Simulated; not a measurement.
# C2H5GeN: rigid scan of one bond length in Python

How does the energy of C2H5GeN change as one bond is stretched? Wanted for C2H5GeN: a rigid scan of one bond length. SMILES: [GeH3][CH]1C=N1.

Program: the Python package of the program. Level of theory: Hartree-Fock/def2-SVP. These are calculated values, not measurements.

### Step 1. The system

Bond lengths: Ge1–C2 1.881 Å, C2–C3 1.337 Å, C2–N4 1.309 Å, C3–N4 1.349 Å, Ge1–H5 1.604 Å, Ge1–H6 1.560 Å, Ge1–H7 1.573 Å, C2–H8 1.152 Å, C3–H9 1.142 Å. Angles (14 of 16 angles, heavy atoms first): Ge1–C2–C3 111.8°, Ge1–C2–N4 115.2°, C3–C2–N4 61.3°, C2–C3–N4 58.3°, C2–N4–C3 60.4°, Ge1–C2–H8 123.6°, C3–C2–H8 116.8°, N4–C2–H8 112.1°, C2–Ge1–H5 110.0°, C2–Ge1–H6 112.8°, C2–Ge1–H7 111.4°, C2–C3–H9 148.1°, N4–C3–H9 153.2°, H5–Ge1–H6 106.4°.

The script reads c2h5gen.xyz:

```xyz
9

Ge   -0.67910    0.93790   -0.09390
C     0.62060   -0.38570   -0.40710
C     0.64270   -1.30080    0.56710
N     0.15060   -1.58180   -0.65720
H    -1.19950    1.53690   -1.48810
H    -1.93660    0.38650    0.64630
H    -0.09190    2.13130    0.74530
H     1.61430   -0.18730   -0.95470
H     0.96730   -1.58320    1.62520
```

### Step 2. Script

scan.py

```python
import dft as az
import matplotlib.pyplot as plt
import numpy as np

mol = az.Crystal.molecule_from_extxyz("c2h5gen.xyz")

symbols = [site.symbol for site in mol.cartesian_sites]
start = np.array([site.position_ang for site in mol.cartesian_sites])
axis = (start[5] - start[0]) / np.linalg.norm(start[5] - start[0])
moving = [5]
lengths, energies = [1.373, 1.435, 1.497, 1.56, 1.622, 1.685, 1.747, 1.841], []
for length in lengths:
    xyz = start.copy()
    xyz[moving] += (length - np.linalg.norm(start[5] - start[0])) * axis
    point = az.Crystal.molecule()
    for symbol, xyz in zip(symbols, xyz):
        point = point.atom(symbol, xyz.tolist())
    setup = (
        point.calculation()
        .basis(gaussian="def2-SVP")
        .functional("hf")
        .accuracy("medium")
    )
    data = setup.run().report
    energies.append(data["free_energy_ev"])
    print(f"r = {length:6.3f} A  E = {energies[-1]:.5f} eV  <S^2> = {abs(data['mean_field']['state']['spin_squared']):.3f}")

fit = np.polynomial.Polynomial.fit(lengths, np.array(energies) - min(energies), 4).convert()
roots = [r.real for r in fit.deriv().roots() if abs(r.imag) < 1e-9 and fit.deriv(2)(r.real) > 0]
r_e = min(roots, key=lambda r: abs(r - lengths[int(np.argmin(energies))]))
print(f"minimum of the fit at {r_e:.4f} A, force constant {fit.deriv(2)(r_e):.2f} eV/A^2")
plt.figure(figsize=(4.5, 3))
plt.plot(lengths, np.array(energies) - min(energies), "o-")
plt.xlabel("bond length (A)")
plt.ylabel("E - E(min) (eV)")
plt.tight_layout()
plt.savefig("scan.png", dpi=100)
```

### Step 3. What the engine is handed

The engine receives this input (first run):

```yaml
crystal:
  periodic: [false, false, false]
  atoms:
    - { symbol: Ge, position_ang: [-0.6791, 0.9379, -0.0939] }
    - { symbol: C, position_ang: [0.6206, -0.3857, -0.4071] }
    - { symbol: C, position_ang: [0.6427, -1.3008, 0.5671] }
    - { symbol: "N", position_ang: [0.1506, -1.5818, -0.6572] }
    - { symbol: H, position_ang: [-1.1995, 1.5369, -1.4881] }
    - { symbol: H, position_ang: [-1.7859421214406512, 0.4525618323957256, 0.5576185195152047] }
    - { symbol: H, position_ang: [-0.0919, 2.1313, 0.7453] }
    - { symbol: H, position_ang: [1.6143, -0.1873, -0.9547] }
    - { symbol: H, position_ang: [0.9673, -1.5832, 1.6252] }
accuracy: medium
basis:
  gaussian:
    orbitals: def2-SVP
hamiltonian:
  xc: hf
```

### Step 4. The run

Command:

```console
$ python scan.py
```

The program printed:

```text
r =  1.373 A  E = -60080.03239 eV  <S^2> = 0.000
r =  1.435 A  E = -60080.22737 eV  <S^2> = 0.000
r =  1.497 A  E = -60080.31484 eV  <S^2> = 0.000
r =  1.560 A  E = -60080.31874 eV  <S^2> = 0.000
r =  1.622 A  E = -60080.25834 eV  <S^2> = 0.000
r =  1.685 A  E = -60080.14729 eV  <S^2> = 0.000
r =  1.747 A  E = -60080.00113 eV  <S^2> = 0.000
r =  1.841 A  E = -60079.73018 eV  <S^2> = 0.000
minimum of the fit at 1.5311 A, force constant 18.80 eV/A^2
```

It took 10 s on 1 thread of Intel Xeon 6975P-C (Granite Rapids), shared host; peak memory 0.3 GiB.

### Step 5. Inputs of later runs

The engine's inputs for some of the other runs:

Run 4, against run 1:

```diff
@@ -9 +9 @@
-    - { symbol: H, position_ang: [-1.7859421214406512, 0.4525618323957256, 0.5576185195152047] }
+    - { symbol: H, position_ang: [-1.9366919223943306, 0.3864596930352017, 0.6463541081163288] }
```

Run 6, against run 1:

```diff
@@ -9 +9 @@
-    - { symbol: H, position_ang: [-1.7859421214406512, 0.4525618323957256, 0.5576185195152047] }
+    - { symbol: H, position_ang: [-2.037460505919517, 0.34227377100276596, 0.7056693411384705] }
```

Run 8, against run 1:

```diff
@@ -9 +9 @@
-    - { symbol: H, position_ang: [-1.7859421214406512, 0.4525618323957256, 0.5576185195152047] }
+    - { symbol: H, position_ang: [-2.1632196981589504, 0.2871297403062862, 0.7796947519501034] }
```

Lines on the test bed's own set-up are left out of the output.

### Step 6. What each run gave

From the records of these 8 runs:

```
run  distance (Å)  energy from run 4 (eV)  SCF cycles  CPU time (s)
  1          1.37                  0.2864          13           1.1
  2          1.44                  0.0914          13           1.2
  3          1.50                  0.0039          13           1.1
  4          1.56                  0.0000          13           1.2
  5          1.62                  0.0604          13           1.2
  6          1.69                  0.1715          13           1.2
  7          1.75                  0.3176          13           1.2
  8          1.84                  0.5886          13           1.2
```

### Step 7. Outcome

```
                        quantity     value
bond length at the fit's minimum  1.5311 Å
                   runs compared         8
                 range of energy  0.589 eV
      lowest point, distance (Å)      1.56
```

The curve has its lowest point inside the range, at 1.56. The ends stand 0.286 and 0.589 eV above it. The distance scanned is the script's pair 0, 5. What to keep in mind:
- The rest of the molecule is held rigid at a force-field or estimated start geometry, and the basis set is modest; single-reference methods fail as a bond breaks.
- The orbitals are restricted, so S² is zero by construction.
